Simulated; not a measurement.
**Dipole-allowed lines with 78 electrons: Th¹²⁺, Pa¹³⁺**

The task here is to estimate one member of a computed series from the others.

Program: a radial shooting solver on a logarithmic mesh, Libxc functionals. Level of theory: scalar-relativistic Kohn-Sham, exchange-only LDA, spin-polarised, spherical densities, finite nucleus. These are calculated values, not measurements, unless marked.

1 further run of the same task is left out (set aside as unsound or not needed).

### Starting point

```
species : Th¹²⁺ ([Xe] 4f14 5d10), Pa¹³⁺ ([Xe] 4f14 5d10)
```

Set-up of the first run:

Input:

```text
Z 90
configuration [Xe] 4f14 5d10 6s0 6p0 5f0 6d0
relativity scalar-relativistic
functional lda,
spin polarised
nucleus finite rms 5.7848 fm
c 137.035999084
response adiabatic LDA kernel, real frequencies
```

On the command line:

```sh
$ python run_ks.py task.json out
```

This one command runs every case of the session in turn.

Among the steps run: Th¹²⁺, [Xe] 4f14 5d10.

One table of the session follows, with a row left open; its other results are not shown here.

It belongs to the step «Th¹²⁺, [Xe] 4f14 5d10». Radial moments (bohr):

```
level     <r>  outermost maximum (interpolated)  90 % within  nodes
   4f  0.3694                             0.296        0.574      0
   5s       ?                                 ?            ?      ?
   5p  0.7757                             0.729         1.10      3
   5d  0.8977                             0.824         1.29      2
   6s   1.363                              1.32         1.89      5
   6p   1.531                              1.49         2.13      4
   5f   1.157                              1.03         1.71      1
   6d   1.795                              1.76         2.51      3
```

**Question.** Estimate the row for 5s.

**Answer.** <r>: 0.6931; outermost maximum (interpolated): 0.658; 90 % within: 0.978; nodes: 4. In the column «<r>» it lies between 4f (0.3694) and 5p (0.7757).

Cost: 3 timed runs behind this needed 11 to 14 s of wall time each, on one thread (processor not recorded).
